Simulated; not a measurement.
# ClF3H2OW: molecular dynamics

Purpose: to follow the molecule's vibrations and see whether its bonds hold. The start is relaxed first. Runs: 150 steps of 1 fs under a Nosé-Hoover thermostat at 1500 K; 150 steps of 1 fs at constant energy, with velocities drawn for 200 K.

Program: an electronic-structure code. Level of theory: RKS r2SCAN/def2-SVP. These are calculated values, not measurements.

### Step 1. Starting point

Bond lengths: W1–O2 1.940 Å, O2–H3 1.010 Å, W1–F4 1.850 Å, W1–F5 1.850 Å, W1–F6 1.850 Å, W1–H7 1.720 Å, W1–Cl8 2.390 Å. Angles (14 of 16 angles, heavy atoms first): O2–W1–F4 90.0°, O2–W1–F5 90.0°, O2–W1–F6 90.0°, O2–W1–Cl8 180.0°, F4–W1–F5 90.0°, F4–W1–F6 180.0°, F4–W1–Cl8 90.0°, F5–W1–F6 90.0°, F5–W1–Cl8 90.0°, F6–W1–Cl8 90.0°, W1–O2–H3 109.5°, O2–W1–H7 90.0°, F4–W1–H7 90.0°, F5–W1–H7 180.0°.

As a file:

```xyz
8

W     0.0000    0.0000    0.0000
O     0.0000    0.0000    1.9400
H    -0.9095   -0.2814    2.2771
F     1.8500    0.0000    0.0000
F     0.0000    1.8500    0.0000
F    -1.8500    0.0000    0.0000
H     0.0000   -1.7200    0.0000
Cl    0.0000    0.0000   -2.3900
```

### Step 2. Relaxing the start

The input, input.yaml:

```yaml
crystal:
  periodic: [false, false, false]
  atoms:
    - { symbol: W, position_ang: [0.0, 0.0, 0.0] }
    - { symbol: O, position_ang: [0.0, 0.0, 1.94] }
    - { symbol: H, position_ang: [-0.9095, -0.2814, 2.2771] }
    - { symbol: F, position_ang: [1.85, 0.0, 0.0] }
    - { symbol: F, position_ang: [0.0, 1.85, 0.0] }
    - { symbol: F, position_ang: [-1.85, 0.0, 0.0] }
    - { symbol: H, position_ang: [0.0, -1.72, 0.0] }
    - { symbol: Cl, position_ang: [0.0, 0.0, -2.39] }
basis:
  gaussian: { orbitals: def2-SVP }
hamiltonian:
  xc: r2scan
relax:
  f_tol: 0.02
  max_steps: 40
```

Launch:

```console
> dft run input.yaml --threads 4 --pin off --max-ram 5120MiB --backend cpu --events-out ev --progress --plain --runs-dir out
```

Output, cut to the lines that bear on the results:

```text
Warning: RAYON_NUM_THREADS=4 ignored (pool sized by the plan → 4); use --threads N
[...]
Functional definition: r2SCAN
[...]
1205 factors; their error is unknown
[...]
mean field -24567.30568198 eV, -902.8318314948 hartree, gradient 5.2e-5 eV, S^2 0.000000; 0 other end points of the search recorded, 0 dependent functions left out
[...]
reference -24567.30570734 eV, -902.8318324269 hartree; 34, 34 occupied and 82, 82 virtual orbitals, 1205 factors
relax step   1: F+E_penalty+E_count = -24567.30568198 eV  Δ(F+E_penalty+E_count) = +0.000e0 eV  max|allowed force component| = 1.970e0 eV/Å  Δτ_max = 0.0000 Å  (34 SCF iters, accepted)
[...]
relax step   5: F+E_penalty+E_count = -24567.86841726 eV  Δ(F+E_penalty+E_count) = -5.867e-4 eV  max|allowed force component| = 1.353e0 eV/Å  Δτ_max = 0.1905 Å  (47 SCF iters, accepted)
[...]
relax step   9: F+E_penalty+E_count = -24567.93758133 eV  Δ(F+E_penalty+E_count) = -1.891e-3 eV  max|allowed force component| = 9.604e-2 eV/Å  Δτ_max = 0.0323 Å  (35 SCF iters, accepted)
[...]
relax step  13: F+E_penalty+E_count = -24567.95323774 eV  Δ(F+E_penalty+E_count) = -7.367e-3 eV  max|allowed force component| = 3.955e-1 eV/Å  Δτ_max = 0.0952 Å  (35 SCF iters, accepted)
[...]
relax step  16: F+E_penalty+E_count = -24567.96216954 eV  Δ(F+E_penalty+E_count) = +5.256e-3 eV  max|allowed force component| = 3.165e-1 eV/Å  Δτ_max = 0.1211 Å  (39 SCF iters, rejected (line search))
[...]
relax step  17: F+E_penalty+E_count = -24567.98290989 eV  Δ(F+E_penalty+E_count) = -1.548e-2 eV  max|allowed force component| = 3.702e-1 eV/Å  Δτ_max = 0.0604 Å  (33 SCF iters, accepted)
```

### Step 3. The output, continued: start relaxed

The log, continued, cut to the lines that bear on the results:

```text
[...]
1205 factors; their error is unknown
mean field -24567.99469110 eV, -902.8571521131 hartree, gradient 7.2e-6 eV, S^2 0.000000; 0 other end points of the search recorded, 0 dependent functions left out
[...]
reference -24567.99471640 eV, -902.8571530428 hartree; 34, 34 occupied and 82, 82 virtual orbitals, 1205 factors
relax step  18: F+E_penalty+E_count = -24567.99469110 eV  Δ(F+E_penalty+E_count) = -1.178e-2 eV  max|allowed force component| = 1.633e-1 eV/Å  Δτ_max = 0.0648 Å  (35 SCF iters, accepted)
[...]
relax step  21: F+E_penalty+E_count = -24567.94874847 eV  Δ(F+E_penalty+E_count) = +7.048e-2 eV  max|allowed force component| = 2.303e0 eV/Å  Δτ_max = 0.1953 Å  (37 SCF iters, rejected (line search))
[...]
reference -24568.08659636 eV, -902.8605295689 hartree; 34, 34 occupied and 82, 82 virtual orbitals, 1205 factors
Total energy: -24568.08659636 eV, -902.8605295689 hartree
Atom 0 at    -0.009976     0.187521     0.012009 Å, force    -0.008575    -0.010979    -0.000279 eV/Å
Atom 1 at     0.146121    -0.567995     1.734341 Å, force     0.007120     0.007576     0.007615 eV/Å
Atom 2 at    -0.665781    -0.805828     2.210424 Å, force    -0.002671    -0.002698    -0.002440 eV/Å
Atom 3 at     1.802455     0.479986     0.330595 Å, force     0.003960    -0.000365    -0.000577 eV/Å
Atom 4 at    -0.293704     1.875286    -0.743502 Å, force    -0.000376    -0.004001    -0.000670 eV/Å
Atom 5 at    -1.761504     0.534316     0.604016 Å, force     0.001812     0.000600    -0.000979 eV/Å
Atom 6 at    -0.783644    -1.284153    -0.253628 Å, force    -0.003523     0.004894    -0.002355 eV/Å
Atom 7 at     0.656533    -0.570533    -2.067156 Å, force     0.002253     0.004973    -0.000316 eV/Å
Dipole moment:    -0.249320    -0.290267     0.328591 e Å
```

It took 1.9 min on 4 threads of Arm Neoverse V1, shared host; peak memory 0.21 GiB.

Relaxation path, one in 2:

```tsv
step	energy from step 1 (eV)	largest force component (eV/Å)
1	0.0000	1.9699
3	-0.4985	0.8065
5	-0.5627	1.3527
7	-0.6253	0.1202
9	-0.6319	0.0960
11x	-0.6338	0.5312
13	-0.6476	0.3955
15	-0.6617	0.6910
17	-0.6772	0.3702
19	-0.7025	0.3409
21x	-0.6431	2.3025
23	-0.7455	0.9628
25x	-0.7488	0.3762
27x	-0.7795	0.0687
29	-0.7808	0.0499
30	-0.7809	0.0110
```

Step 1 is the start. 5 steps were tried and not accepted (11, 16, 21, 25, 27; marked x where the table lists them).

After: Bond lengths: W1–O2 1.887 Å, O2–H3 0.971 Å, W1–F4 1.863 Å, W1–F5 1.871 Å, W1–F6 1.881 Å, W1–H7 1.684 Å, W1–Cl8 2.311 Å. Angles (14 of 16 angles, heavy atoms first): O2–W1–F4 80.0°, O2–W1–F5 137.9°, O2–W1–F6 82.2°, O2–W1–Cl8 131.7°, F4–W1–F5 94.3°, F4–W1–F6 145.4°, F4–W1–Cl8 85.7°, F5–W1–F6 79.6°, F5–W1–Cl8 88.6°, F6–W1–Cl8 127.7°, W1–O2–H3 118.5°, O2–W1–H7 80.3°, F4–W1–H7 127.7°, F5–W1–H7 130.9°.

### Step 4. Run 1

150 steps of 1 fs under a Nosé-Hoover thermostat at 1500 K, from the relaxed start.

The input, input.yaml:

```yaml
crystal:
  periodic: [false, false, false]
  atoms:
    - { symbol: W, position_ang: [-0.009976, 0.187521, 0.012009] }
    - { symbol: O, position_ang: [0.146121, -0.567995, 1.734341] }
    - { symbol: H, position_ang: [-0.665781, -0.805828, 2.210424] }
    - { symbol: F, position_ang: [1.802455, 0.479986, 0.330595] }
    - { symbol: F, position_ang: [-0.293704, 1.875286, -0.743502] }
    - { symbol: F, position_ang: [-1.761504, 0.534316, 0.604016] }
    - { symbol: H, position_ang: [-0.783644, -1.284153, -0.253628] }
    - { symbol: Cl, position_ang: [0.656533, -0.570533, -2.067156] }
basis:
  gaussian: { orbitals: def2-SVP }
hamiltonian:
  xc: r2scan
md:
  timestep: 1.0
  n_steps: 150
  ensemble: nvt_nose_hoover
  temperature: 1500.0
  initial_velocities: maxwell_boltzmann
  seed: 846407
  nose_hoover: { tau: 20.0, chain_length: 1 }
```

Launch:

```console
> dft run input.yaml --threads 4 --pin off --max-ram 5120MiB --backend cpu --events-out ev --progress --plain --runs-dir out
```

Output, cut to the lines that bear on the results:

```text
Warning: RAYON_NUM_THREADS=4 ignored (pool sized by the plan → 4); use --threads N
[...]
Functional definition: r2SCAN
[...]
1205 factors; their error is unknown
[...]
mean field -24568.08665798 eV, -902.8605318335 hartree, gradient 2.6e-5 eV, S^2 0.000000; 0 other end points of the search recorded, 0 dependent functions left out
[...]
reference -24568.08668271 eV, -902.8605327422 hartree; 34, 34 occupied and 82, 82 virtual orbitals, 1205 factors
md step     0: t =     0.00 fs  T =  1500.0 K  F+E_penalty+E_count = -24568.08665798 eV  E_kin = 1.163340 eV  conserved = -24566.92331799 eV  (36 SCF iters)
[...]
md step    19: t =    19.00 fs  T =   885.6 K  F+E_penalty+E_count = -24567.37173521 eV  E_kin = 0.686857 eV  conserved = -24566.90011691 eV  (35 SCF iters)
[...]
md step    38: t =    38.00 fs  T =   877.4 K  F+E_penalty+E_count = -24566.59778948 eV  E_kin = 0.680458 eV  conserved = -24566.89050855 eV  (36 SCF iters)
[...]
md step    57: t =    57.00 fs  T =  1469.8 K  F+E_penalty+E_count = -24565.57658707 eV  E_kin = 1.139900 eV  conserved = -24566.89118064 eV  (36 SCF iters)
[...]
md step    74: t =    74.00 fs  T =  2197.5 K  F+E_penalty+E_count = -24565.33247737 eV  E_kin = 1.704325 eV  conserved = -24566.90001019 eV  (43 SCF iters)
md step    75: t =    75.00 fs  T =  1815.7 K  F+E_penalty+E_count = -24565.00648886 eV  E_kin = 1.408179 eV  conserved = -24566.87584619 eV  (43 SCF iters)
```

### Step 5. The log goes on: dynamics from the start

The log, continued, cut to the lines that bear on the results:

```text
md step    76: t =    76.00 fs  T =  1615.0 K  F+E_penalty+E_count = -24564.82390775 eV  E_kin = 1.252495 eV  conserved = -24566.85226125 eV  (36 SCF iters)
[...]
md step    94: t =    94.00 fs  T =  1933.9 K  F+E_penalty+E_count = -24566.00364259 eV  E_kin = 1.499838 eV  conserved = -24566.90352231 eV  (38 SCF iters)
[...]
md step   112: t =   112.00 fs  T =  1103.0 K  F+E_penalty+E_count = -24566.83536918 eV  E_kin = 0.855445 eV  conserved = -24566.90696535 eV  (44 SCF iters)
[...]
md step   130: t =   130.00 fs  T =   717.7 K  F+E_penalty+E_count = -24567.25988092 eV  E_kin = 0.556644 eV  conserved = -24566.90215751 eV  (35 SCF iters)
[...]
md step   148: t =   148.00 fs  T =   570.2 K  F+E_penalty+E_count = -24567.40040438 eV  E_kin = 0.442263 eV  conserved = -24566.90024993 eV  (34 SCF iters)
[...]
md step   150: t =   150.00 fs  T =   615.0 K  F+E_penalty+E_count = -24567.44139590 eV  E_kin = 0.476972 eV  conserved = -24566.90673166 eV  (36 SCF iters)
Total energy: -24567.44142089 eV, -902.8368198078 hartree
Atom 0 at     0.075631     0.154454     0.026369 Å, force     0.290420     3.452337     1.860516 eV/Å
Atom 1 at    -0.208514    -0.275825     1.833899 Å, force     0.565026    -0.878170     0.633429 eV/Å
Atom 2 at     0.420723    -0.418637     2.590173 Å, force    -0.654973     0.244345    -1.034465 eV/Å
Atom 3 at     1.766784     0.766885     0.661218 Å, force    -0.232053    -0.003908    -0.009035 eV/Å
Atom 4 at     0.069459     1.931358    -0.523001 Å, force    -0.033552     0.170609    -0.164356 eV/Å
Atom 5 at    -1.771023     0.077842    -0.114315 Å, force    -0.675795    -0.489000     0.212629 eV/Å
Atom 6 at     1.154992    -0.948222    -0.312461 Å, force     1.118504    -2.055682     0.711553 eV/Å
Atom 7 at     0.116208    -0.490643    -2.106070 Å, force    -0.377577    -0.440531    -2.210272 eV/Å
Dipole moment:     0.144040    -0.398591     0.439033 e Å
```

It took 9.4 min on 4 threads of Arm Neoverse V1, shared host; peak memory 0.2 GiB.

### Step 6. The trajectory

One step in 11; energies are changes from step 0:

```tsv
time (fs)	T (K)	potential energy change (meV/atom)	conserved energy change (meV/atom)
0.0	1500	0.0	0.00
11.0	588	98.0	2.78
22.0	1098	75.6	0.75
33.0	1366	102.2	2.67
44.0	1140	198.2	3.71
55.0	1657	283.3	5.80
66.0	2465	291.2	4.14
77.0	1893	377.1	4.79
88.0	2212	294.6	6.06
99.0	2197	188.8	2.28
110.0	1290	155.6	3.56
121.0	1071	106.8	2.46
132.0	742	96.8	2.92
143.0	1041	42.9	1.72
150.0	615	80.7	2.07
```

time (fs), T (K) and a bar:
```
      0.0       1500 ############
      7.0       1132 #######
     13.0        771 ##
     20.0        769 ##
     26.0        989 #####
     33.0       1366 ##########
     39.0        955 #####
     46.0       1391 ###########
     52.0       2800 ##############################
     59.0       1752 ################
     65.0       2587 ###########################
     72.0       2262 #######################
     78.0       2233 ######################
     85.0       2573 ###########################
     91.0       2291 #######################
     98.0       1822 #################
    104.0       1799 ################
    111.0       1270 #########
    117.0       1264 #########
    124.0       1030 ######
    130.0        718 #
    137.0       1123 #######
    143.0       1041 ######
    150.0        615
```

Maxima of the velocity power spectrum (cm⁻¹, relative height; resolution about 440 cm⁻¹): 220 (100), 830 (93), 1720 (38).

[end of part 1 of 2]
